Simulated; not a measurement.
# PaC2 (CaC2 type): from the first guess to the electronic structure, part 2 of 3

Task: find the zero-pressure cell of PaC2 (CaC2 type) and describe its electrons. This structure was made by substitution into a known type, so it needn't be the compound's stable form.

DFT PBEsol, scalar-relativistic, plane waves, PAW. The steps go on from the part before.

## Step 4: Next volume: 13.205 Å³/atom, shape and atoms relaxed (PBEsol, 8×8×8 mesh)

input.yaml

```yaml
crystal:
  lattice:
    - [-1.8077153923, 1.8077153923, 3.0306036513]
    - [1.8077153923, -1.8077153923, 3.0306036513]
    - [1.8077153923, 1.8077153923, -3.0306036513]
  atoms:
    - { symbol: Pa, position: [0.0, 0.0, 0.0], spin: 0.05 }
    - { symbol: C, position: [0.3893039827, 0.3893039827, 0.0] }
    - { symbol: C, position: [0.6106960173, 0.6106960173, 0.0] }
basis:
  ecutwfc: 420
  ecutrho_ratio: 4
kpoints:
  mp_grid: { grid: [8, 8, 8] }
hamiltonian:
  xc: pbesol
scf:
  occupations: { method: gaussian, width: 0.05 }
output:
  forces: true
  stress: true
  eigenvalues: true
  populations: true
magnetization:
  spin_polarized: true
relax:
  f_tol: 0.04
  max_steps: 40
  cell: { stress_tol: 0.4, fix: [volume] }
```

Log:

```text
Warning: where an SCF of this run starts from atoms to list the orders of its open shells, Pa (site 0, from 0) starts with 1.24 μB on its 5f shell, in the place of the 0.05 μB that the deck gives it: an open f shell starts with all that it can hold by Hund's first rule. To start from spheres of the given moment, type scf.initial_density.shell_occupations: []
Warning: RAYON_NUM_THREADS=4 ignored (pool sized by the plan → 4); use --threads N
Pa: projections on atomic orbitals take those of the free atom [Xe 4f14 5d10] 5f2 6s2 6p6 6d1 7s2, of charge +0.00 (hamiltonian.pseudopotentials.projection_atoms); the dataset's partial waves leave at most 6.5e-5 of an orbital's norm unspanned inside its sphere
band count auto-derived: 20 (N_el = 21.0; filled up to band 11; 15 by the electrons, moments and atoms)
[... 7 set-up lines as earlier in the session ...]
Crystal: 3 atoms, lattice volume = 39.614 Å³
Basis set: ecut = 420 eV, 767 PW (Γ), exchange–correlation on 54×54×54 points (8 copies of the dense FFT grid, shifted against one another)
Bands: 20, of which v1, the nominal top of the filled ones, is band 11 counted from 1 (10 counted from 0)
[... 1 set-up line as earlier in the session ...]
Space group: I4/mmm (ITA 139), of the structure as read, at distance tolerance 3.4e-5 Å
Magnetic group: BNS 139.531 (UNI 1191), of the structure as read, at distance tolerance 3.4e-5 Å
k-points: 59 of 512
[... 7 set-up lines as earlier in the session ...]
Initial density: superposition of atomic densities (chi_scale 0.1, normalization cell, long waves kept (reshape's long-wave potential 0.00 eV rms))
Starting moments: Σ|m| = 0.05 μB on 1 of 3 sites
[... 2 set-up lines as earlier in the session ...]
SCF iter   1: F=—  HF=-13962.968004 eV  |F-HF|=—  |Δ(HF+E_count)|=         —  Δρ=8.53e-2 (↑8.53e-2 ↓5.22e-2)  dr2=7.17e0  dr2_m=7.72e-1  M=0.069 μB ∫|m|=0.090 μB  β_m=0.30  ethr=3.10e-3  ⟨swp⟩=5.7  Hψ=10184  notcnv=0  defer=12
Mixer restart at iter 1: flushing history
preconditioner: auto → Kerker (q_TF=auto, 2.454 Å⁻¹)  [metal: Δε(μ)=0.041 eV  Ē_g=12.489 eV  σ=0.050 eV  W_gap=0.44  n_scr=10 (ndim 8)  ℏωp=25.7 eV  f_vac=0.000  D(μ)=1.13/eV (n_scr^D=10)]
spin=Collinear: Kerker preconditioning applied to the charge; magnetization (m = ρ↑ − ρ↓) channel mixes plain (no charge-response kernel on spin).
SCF iter   2: F=—  HF=-13961.911926 eV  |F-HF|=—  |Δ(HF+E_count)|=    1.06e0  Δρ=5.78e-2 (↑5.78e-2 ↓3.42e-2)  dr2=2.88e0  dr2_m=3.86e-1  M=0.075 μB ∫|m|=0.092 μB  β_m=0.58  ethr=3.10e-3  ⟨swp⟩=2.4  Hψ=4820  notcnv=0  defer=235
SCF iter   3: F=—  HF=-13961.039800 eV  |F-HF|=—  |Δ(HF+E_count)|=   8.72e-1  Δρ=7.85e-3 (↑7.78e-3 ↓7.85e-3)  dr2=3.11e-2  dr2_m=7.37e-3  M=0.028 μB ∫|m|=0.038 μB  β_m=0.78  ethr=3.10e-3  ⟨swp⟩=2.9  Hψ=4701  notcnv=0  defer=247
SCF iter   4: F=—  HF=-13961.089189 eV  |F-HF|=—  |Δ(HF+E_count)|=   4.94e-2  Δρ=2.79e-3 (↑1.87e-3 ↓2.79e-3)  dr2=9.55e-3  dr2_m=1.20e-4  M=0.003 μB ∫|m|=0.006 μB  β_m=0.89  ethr=1.48e-4  ⟨swp⟩=3.1  Hψ=5299  notcnv=0  defer=256
SCF iter   5: F=—  HF=-13961.110183 eV  |F-HF|=—  |Δ(HF+E_count)|=   2.10e-2  Δρ=1.37e-3 (↑1.29e-3 ↓1.37e-3)  dr2=3.99e-3  dr2_m=8.72e-7  M=0.001 μB ∫|m|=0.001 μB  β_m=0.94  ethr=4.55e-5  ⟨swp⟩=2.0  Hψ=4398  notcnv=0  defer=256
SCF iter   6: F=—  HF=-13961.112358 eV  |F-HF|=—  |Δ(HF+E_count)|=   2.17e-3  Δρ=4.51e-4 (↑4.51e-4 ↓4.14e-4)  dr2=3.24e-4  dr2_m=1.04e-6  M=0.001 μB ∫|m|=0.002 μB  β_m=0.97  ethr=1.90e-5  ⟨swp⟩=2.0  Hψ=4466  notcnv=0  defer=256
SCF iter   7: F=—  HF=-13961.112835 eV  |F-HF|=—  |Δ(HF+E_count)|=   4.77e-4  Δρ=9.21e-5 (↑9.21e-5 ↓8.13e-5)  dr2=6.99e-6  dr2_m=1.92e-7  M=0.001 μB ∫|m|=0.001 μB  β_m=0.99  ethr=1.54e-6  ⟨swp⟩=2.0  Hψ=4434  notcnv=0  defer=256
SCF iter   8: F=—  HF=-13961.112864 eV  |F-HF|=—  |Δ(HF+E_count)|=   2.94e-5  Δρ=2.40e-5 (↑2.28e-5 ↓2.40e-5)  dr2=6.99e-7  dr2_m=1.80e-8  M=0.000 μB ∫|m|=0.000 μB  β_m=0.99  ethr=3.33e-8  ⟨swp⟩=2.0  Hψ=3608  notcnv=0  defer=256
SCF iter   9: F=—  HF=-13961.112866 eV  |F-HF|=—  |Δ(HF+E_count)|=   2.21e-6  Δρ=6.65e-6 (↑4.44e-6 ↓6.65e-6)  dr2=3.75e-8  dr2_m=4.53e-9  M=0.000 μB ∫|m|=0.000 μB  β_m=1.00  ethr=3.33e-9  ⟨swp⟩=2.0  Hψ=3614  notcnv=0  defer=256
iter 10 did not close the SCF: its close was put off for a magnetic moment that had not settled (scf_convergence_deferred on its scf_iter line)
SCF iter  10: F=-13961.112866 eV  HF=-13961.112866 eV  |F-HF|=5.09e-10  |Δ(HF+E_count)|=   1.98e-8  Δρ=1.30e-6 (↑1.30e-6 ↓1.09e-6)  dr2=7.82e-10  dr2_m=3.33e-10  M=0.000 μB ∫|m|=0.000 μB  β_m=1.00  ethr=1.78e-10  ⟨swp⟩=8.6  Hψ=10939  notcnv=0
iter 11 did not close the SCF: its close was put off for a magnetic moment that had not settled (scf_convergence_deferred on its scf_iter line)
SCF iter  11: F=-13961.112866 eV  HF=-13961.112866 eV  |F-HF|=1.35e-10  |Δ(HF+E_count)|=   1.37e-9  Δρ=5.04e-7 (↑3.96e-7 ↓5.04e-7)  dr2=3.20e-11  dr2_m=6.61e-11  M=0.000 μB ∫|m|=0.000 μB  β_m=1.00  ethr=3.73e-12  ⟨swp⟩=1.0  Hψ=6315  notcnv=0
SCF iter  12: F=-13961.112866 eV  HF=-13961.112866 eV  |F-HF|=2.91e-11  |Δ(HF+E_count)|=  3.09e-10  Δρ=2.54e-7 (↑2.54e-7 ↓1.92e-7)  dr2=6.05e-11  dr2_m=8.67e-12  M=0.000 μB ∫|m|=0.000 μB  ethr=1.00e-12  ⟨swp⟩=1.0  Hψ=6291  notcnv=0
WARN: the starting moments were not kept: the SCF closed with an absolute magnetisation of 1.0e-5 μB, where they sum to 0.05 μB in size (1 site). That is at most 0.1 of that sum. Measured as dr2_m measures the in/out step, that magnetisation stands 1.5e-11 eV from none, at or under the dr2_threshold of 1.0e-7 eV: it is no larger than a step whose dr2_m would equal this threshold. The system may hold no moment; this SCF shows only that its start led to no more than that. To try another start: raise the starting moments (crystal.atoms[].spin, magnetization.per_species, magnetization.initial_magnetization, or on a non-collinear deck that types none of these the spinor_matrix: blocks that start its atoms; where the total moment is fixed, keep their sum and leave initial_magnetization as it is; typed ones take the place of any that the run laid by itself, positive ones on a crystal's lanthanoids without a Hubbard term where scf.initial_density.shell_occupations: [] is typed) or, if the notice of its spin-set hold's release reads "site moments contracting" or "site moments show no strong build", lengthen the hold (scf.mixing.spin_hold: { on: { confirm: 4 } }). Each may lead to a state that holds a moment. A second SCF, from the converged charge density, with the starting moments and any scf.initial_density.shell_occupations laid on it anew, would have followed, and was not run: the deck does not ask for one (magnetization.retry_lost_moments is false, the default). To let it run, set magnetization.retry_lost_moments: true and run the deck again, where that key's refused combinations let it; where memory then withholds it, that run's warning says so.
SCF 1 converged in 12 iterations: F = -13961.112866 eV  dr2 = 6.05e-11
relax step   1: F+E_penalty+E_count = -13961.11286644 eV  Δ(F+E_penalty+E_count) = +0.000e0 eV  max|allowed force component| = 8.232e-1 eV/Å  Δτ_max = 0.0000 Å  P = -1.929 GPa  Ω = 39.614 Å³  fix = [volume]  reactions: volume -1.929 GPa  (12 SCF iters, dr2 threshold 1.00e-7 eV, accepted)
[... 15 lines left out ...]
relax step   2: F+E_penalty+E_count = -13961.12189191 eV  Δ(F+E_penalty+E_count) = -9.025e-3 eV  max|allowed force component| = 4.196e-1 eV/Å  Δτ_max = 0.0012 Å  P = -3.574 GPa  Ω = 39.614 Å³  fix = [volume]  reactions: volume -3.574 GPa  (6 SCF iters, dr2 threshold 3.00e-7 eV, accepted)
[... 11 lines left out ...]
relax step   3: F+E_penalty+E_count = -13961.12521830 eV  Δ(F+E_penalty+E_count) = -3.326e-3 eV  max|allowed force component| = 1.338e-1 eV/Å  Δτ_max = 0.0051 Å  P = -3.713 GPa  Ω = 39.614 Å³  energy of the carried Pulay correction = +2.376e-17 eV  fix = [volume]  reactions: volume -3.713 GPa  (6 SCF iters, dr2 threshold 3.00e-7 eV, accepted)
[... 10 lines left out ...]
relax step   4: F+E_penalty+E_count = -13961.12547183 eV  Δ(F+E_penalty+E_count) = -2.535e-4 eV  max|allowed force component| = 1.009e-2 eV/Å  Δτ_max = 0.0018 Å  P = -3.845 GPa  Ω = 39.614 Å³  energy of the carried Pulay correction = +2.376e-17 eV  fix = [volume]  reactions: volume -3.845 GPa  (5 SCF iters, dr2 threshold 3.00e-7 eV, accepted)
[... 9 lines left out ...]
relax step   5: F+E_penalty+E_count = -13961.12548153 eV  Δ(F+E_penalty+E_count) = -9.696e-6 eV  max|allowed force component| = 1.023e-2 eV/Å  Δτ_max = 0.0000 Å  P = -3.851 GPa  Ω = 39.614 Å³  fix = [volume]  reactions: volume -3.851 GPa  stress off target by 3.11e-2 GPa on what of the cell is left free  SCF on the basis re-selected at this cell (its energy is not comparable with the rows above)  (4 SCF iters)
basis re-selected at this cell: Δ(F+E_penalty+E_count) = -9.696e-6 eV, ΔP = -0.006 GPa vs the last step (what re-selecting the basis moved, of the pressure what is left beyond the Pulay correction that the steps carried, after the strain that the cell walked since its last selection, with what the two solves' SCF thresholds leave and, on support functions, any second-order correction that the steps lacked; it is no measure of the basis error at this ecutwfc). This SCF's stress stands 3.11e-2 GPa from its target on what of the cell is left free (relax.cell.stress_tol is 4.00e-1 GPa) and its largest allowed force component is 1.02e-2 eV/Å (relax.f_tol is 4.00e-2 eV/Å): within both
SCF converged after 4 iterations
Magnetization: -0.0000 μB (10.5000 up, 10.5000 down)
Absolute magnetization: 0.0000 μB (∫|ρ↑−ρ↓|, with the PAW one-centre terms)
Spin contamination: 0.0000 ħ² per cell (⟨S²⟩ above its minimum at these occupations)
Per-site moments (μB) at R_I (Å): [(-2.4935351216694153e-8, 0.978185503736803), (3.3129111044563833e-9, 0.5623949558421859), (3.3129111353999456e-9, 0.5623949558421859)]
Free energy (F): -13961.125482 eV
Harris-Foulkes:  -13961.125482 eV  (|F-HF|=1.18e-9)
Internal energy: -13961.122290 eV  (E = F + TS)
E sigma→0 (E₀):  -13961.123886 eV
Entropy (-TS):   -0.003192 eV (-1.064 meV/atom)
Fermi energy:    15.684884 eV
--- Per-component energies (eV) ---
  E_band       = 69.287322
  E_kinetic    = 426.406802
  E_local      = -458.188894  (includes V_loc(G=0)·N_el)
  E_nonlocal   = 243.480325
  E_hartree    = 135.229873
  E_xc         = -331.009333
  E_vxc        = -299.266046  (∫ρ·V_xc dr)
  E_paw        = -12469.066024  (= ΣΔE_a)
  E_vpaw       = -113.605185  (= ΣTr[D̂ρ^β])
  E_aug_tail   = 0.000017  (compensation charges beyond the density's cutoff)
  E_ewald      = -1508.175020
  E_core_change = 0.199963  (= ΣΔE_core)
  E_smearing   = -0.003192  (= −TS)
  E_closure    = 0.000000  (closes the sum)
  Σ components = -13961.125482   (vs F -13961.125482, Δ=0.00e0)
--- Forces (eV/Å), atoms counted from 1 ---
  atom   1  Pa     0.00000000     0.00000000    -0.00000000
  atom   2  C      0.00000000     0.00000000    -0.01022950
  atom   3  C     -0.00000000     0.00000000     0.01022950
  max |Σ_I F_I| component: 8.33e-17 eV/Å
--- Stress (GPa, compression-positive) ---
       -3.866576      -0.000000       0.000000
       -0.000000      -3.866576      -0.000000
        0.000000       0.000000      -3.819868
  P = ⅓ Tr σ = -3.8510 GPa (-38.510 kbar)
--- Band table (eV; the first three rows and the last of 118) ---
  k-point 0 ↑: bands = ["-25.8645", "-1.9775", "-1.9775", "-1.8916", "0.6338", "9.7830", "10.2504", "12.3684", "12.3684", "14.4952", "14.4952", "15.5259", "16.1304", "17.5244", "17.7017", "17.7017", "18.8655", "18.8655", "18.9541", "19.0903"]
  k-point 1 ↑: bands = ["-25.8419", "-2.5788", "-2.1259", "-1.9574", "1.4519", "9.8454", "10.1412", "11.3536", "12.4009", "13.7665", "15.0802", "15.9420", "16.6857", "17.4796", "17.7265", "17.9261", "17.9435", "19.1095", "19.2271", "19.6783"]
  k-point 2 ↑: bands = ["-25.7874", "-3.2431", "-2.4667", "-2.1168", "2.0450", "9.9943", "10.1318", "11.0232", "12.6360", "12.7409", "16.0303", "16.4937", "17.0411", "17.2625", "17.4897", "18.2204", "18.2251", "20.0204", "20.4894", "20.6977"]
  k-point 58 ↓: bands = ["-25.7927", "-3.3477", "-2.3004", "-2.3004", "0.8771", "10.9263", "12.3961", "12.3961", "12.9617", "13.9133", "16.8542", "17.0486", "17.0875", "17.0875", "17.1659", "18.4765", "18.4765", "19.7890", "19.7890", "20.8739"]
--- Relaxed structure (4 steps of the walk, 4 accepted, 1 SCFs on fresh bases) ---
  F+E_penalty+E_count = -13961.12548153 eV   max|allowed force component| = 1.023e-2 eV/Å   (the final SCF, on the basis selected at the relaxed cell)
  cell:  # Å, volume = 39.6140 Å³
    - [-1.8010579775009405, 1.8010579775009405, 3.0530496525039905]
    - [1.8010579775009405, -1.8010579775009405, 3.0530496525039905]
    - [1.8010579775009405, 1.8010579775009405, -3.0530496525039905]
  atoms:
    - { symbol: Pa, position: [7.155024524704367e-20, 7.155024524704347e-20, -1.231862331693961e-34] }
    - { symbol: C, position: [0.38835902897825625, 0.38835902897825625, 1.4487718280609577e-35] }
    - { symbol: C, position: [0.6116409710217439, 0.6116409710217439, 1.5028991846634413e-34] }
--- Löwdin populations: 3 sites ---
  site symbol       q [e]    m [muB]
     0     Pa     12.6891    -0.0000
     1      C      4.1260     0.0000
     2      C      4.1260     0.0000
  spilling = 0.002808 (of n_electrons = 21.000000)
```

Wall time 39 s (4 threads of an x86-64 CPU, shared host); peak memory 0.45 GiB.

The steps of the relaxation:

| step | energy from step 1 (meV/atom) | largest force component (eV/Å) | pressure (GPa) | volume (Å³/atom) |
| --- | --- | --- | --- | --- |
| 1 | 0.0 | 0.823 | -1.93 | 13.205 |
| 2 | -3.0 | 0.420 | -3.57 | 13.205 |
| 3 | -4.1 | 0.134 | -3.71 | 13.205 |
| 4 | -4.2 | 0.010 | -3.85 | 13.205 |
| 5 | -4.2 | 0.010 | -3.85 | 13.205 |

Step 1 is the start. Step 5 repeats the geometry before it on a plane-wave basis chosen anew for the final cell, which leaves the energy as it was.

Result: volume 13.205 Å³/atom, pressure -3.85 GPa, no gap, no moment left.

## Step 5: Volume 12.928 Å³/atom, shape and atoms relaxed (PBEsol, 8×8×8 mesh)

input.yaml

```yaml
crystal:
  lattice:
    - [-1.7883954436, 1.7883954436, 3.031584855]
    - [1.7883954436, -1.7883954436, 3.031584855]
    - [1.7883954436, 1.7883954436, -3.031584855]
  atoms:
    - { symbol: Pa, position: [0.0, 0.0, 0.0], spin: 0.05 }
    - { symbol: C, position: [0.388359029, 0.388359029, 0.0] }
    - { symbol: C, position: [0.611640971, 0.611640971, 0.0] }
basis:
  ecutwfc: 420
  ecutrho_ratio: 4
kpoints:
  mp_grid: { grid: [8, 8, 8] }
hamiltonian:
  xc: pbesol
scf:
  occupations: { method: gaussian, width: 0.05 }
output:
  forces: true
  stress: true
  eigenvalues: true
  populations: true
magnetization:
  spin_polarized: true
relax:
  f_tol: 0.01
  max_steps: 40
  cell: { stress_tol: 0.1, fix: [volume] }
```

Log (excerpt; [...] marks lines left out):

```text
Warning: where an SCF of this run starts from atoms to list the orders of its open shells, Pa (site 0, from 0) starts with 1.24 μB on its 5f shell, in the place of the 0.05 μB that the deck gives it: an open f shell starts with all that it can hold by Hund's first rule. To start from [...]
Warning: RAYON_NUM_THREADS=4 ignored (pool sized by the plan → 4); use --threads N
Pa: projections on atomic orbitals take those of the free atom [Xe 4f14 5d10] 5f2 6s2 6p6 6d1 7s2, of charge +0.00 (hamiltonian.pseudopotentials.projection_atoms); the dataset's partial waves leave at most 6.5e-5 of an orbital's norm unspanned inside its sphere
band count auto-derived: 20 (N_el = 21.0; filled up to band 11; 15 by the electrons, moments and atoms)
[...]
WARN: the starting moments were not kept: the SCF closed with an absolute magnetisation of 5.6e-6 μB, where they sum to 0.05 μB in size (1 site). That is at most 0.1 of that sum. Measured as dr2_m measures the in/out step, that magnetisation stands 4.6e-12 eV from none, at or under the [...]
  cell:  # Å, volume = 38.7844 Å³
    - [-1.7860685162978682, 1.7860685162978682, 3.0394892245506244]
    - [1.7860685162978682, -1.7860685162978682, 3.0394892245506244]
    - [1.7860685162978682, 1.7860685162978682, -3.0394892245506244]
  atoms:
    - { symbol: Pa, position: [-4.656711410959885e-20, -4.6567114109598804e-20, 8.469400096046771e-35] }
    - { symbol: C, position: [0.38791545901546226, 0.38791545901546226, -5.544312599563016e-35] }
    - { symbol: C, position: [0.612084540984538, 0.612084540984538, -4.132261392979797e-35] }
--- Löwdin populations: 3 sites ---
  site symbol       q [e]    m [muB]
     0     Pa     12.7072     0.0000
     1      C      4.1167    -0.0000
     2      C      4.1167    -0.0000
  spilling = 0.002829 (of n_electrons = 21.000000)
```

Wall time 38 s (4 threads of an x86-64 CPU, shared host); peak memory 0.46 GiB.

The steps of the relaxation:

```
step  energy from step 1 (meV/atom)  largest force component (eV/Å)  pressure (GPa)  volume (Å³/atom)
   1                            0.0                           0.331            0.80            12.928
   2                           -0.5                           0.171            0.19            12.928
   3                           -0.6                           0.050            0.11            12.928
   4                           -0.6                           0.001            0.06            12.928
   5                           -0.7                           0.001            0.06            12.928
```

Step 1 is the start. Step 5 repeats the geometry before it on a plane-wave basis chosen anew for the final cell, which leaves the energy as it was. The run keeps the 16 symmetry operations that it found, so it can't reach a distortion that breaks them.

In short: volume 12.928 Å³/atom, pressure 0.06 GPa, a metal on this mesh, no moment left.

## Step 6: The same volume on a finer mesh, shape and atoms relaxed

input.yaml

```yaml
crystal:
  lattice:
    - [-1.7860685163, 1.7860685163, 3.0394892246]
    - [1.7860685163, -1.7860685163, 3.0394892246]
    - [1.7860685163, 1.7860685163, -3.0394892246]
  atoms:
    - { symbol: Pa, position: [0.0, 0.0, 0.0], spin: 0.05 }
    - { symbol: C, position: [0.387915459, 0.387915459, 0.0] }
    - { symbol: C, position: [0.612084541, 0.612084541, 0.0] }
basis:
  ecutwfc: 420
  ecutrho_ratio: 4
kpoints:
  mp_grid: { grid: [12, 12, 12] }
hamiltonian:
  xc: pbesol
scf:
  occupations: { method: gaussian, width: 0.05 }
  lower_state_search: "off"
output:
  forces: true
  stress: true
  eigenvalues: true
  populations: true
magnetization:
  spin_polarized: true
relax:
  f_tol: 0.01
  max_steps: 40
  cell: { stress_tol: 0.1, fix: [volume] }
checkpoint:
  read: start.run
  write: ck
  compress: false
  write_wavefunctions: false
  write_every: 100000
```

start.run is the folder with the converged state of an earlier run on this cell.

Log (excerpt; [...] marks lines left out):

```text
Warning: RAYON_NUM_THREADS=4 ignored (pool sized by the plan → 4); use --threads N
Pa: projections on atomic orbitals take those of the free atom [Xe 4f14 5d10] 5f2 6s2 6p6 6d1 7s2, of charge +0.00 (hamiltonian.pseudopotentials.projection_atoms); the dataset's partial waves leave at most 6.5e-5 of an orbital's norm unspanned inside its sphere
band count auto-derived: 20 (N_el = 21.0; filled up to band 11; 15 by the electrons, moments and atoms)
[...]
[... 2 set-up lines as earlier in the session ...]
[...]
WARN: the starting moments were not kept: the SCF closed with an absolute magnetisation of 6.4e-8 μB, where they sum to 0.05 μB in size (1 site). That is at most 0.1 of that sum. Measured as dr2_m measures the in/out step, that magnetisation stands 6.7e-16 eV from none, at or under the [...]
    - [-1.7860201971062648, 1.7860201971062648, 3.0396536881996816]
    - [1.7860201971062648, -1.7860201971062648, 3.0396536881996816]
    - [1.7860201971062648, 1.7860201971062648, -3.0396536881996816]
  atoms:
    - { symbol: Pa, position: [2.0218253738702146e-35, 4.915913951571589e-35, 6.937739325441804e-35] }
    - { symbol: C, position: [0.3878404098351421, 0.3878404098351421, -6.301188543136143e-35] }
    - { symbol: C, position: [0.6121595901648579, 0.6121595901648579, -4.362172157385924e-35] }
--- Löwdin populations: 3 sites ---
  site symbol       q [e]    m [muB]
     0     Pa     12.7034    -0.0000
     1      C      4.1186    -0.0000
     2      C      4.1186    -0.0000
  spilling = 0.002828 (of n_electrons = 21.000000)
```

Run time: 42 s. Hardware: 4 threads of an x86-64 CPU, shared host; peak memory 0.57 GiB.

The steps of the relaxation:

```
step  energy from step 1 (meV/atom)  largest force component (eV/Å)  pressure (GPa)  volume (Å³/atom)
   1                            0.0                           0.038            0.09            12.928
   2                            0.0                           0.016            0.06            12.928
   3                            0.0                           0.001            0.02            12.928
   4                            0.0                           0.001            0.02            12.928
```

Step 1 is the start. Step 4 repeats the geometry before it on a plane-wave basis chosen anew for the final cell, which leaves the energy as it was. The run keeps the 16 symmetry operations that it found, so it can't reach a distortion that breaks them.

This gives: volume 12.928 Å³/atom, pressure 0.02 GPa, metallic, no moment left.

(Continued in part 3 of 3.)
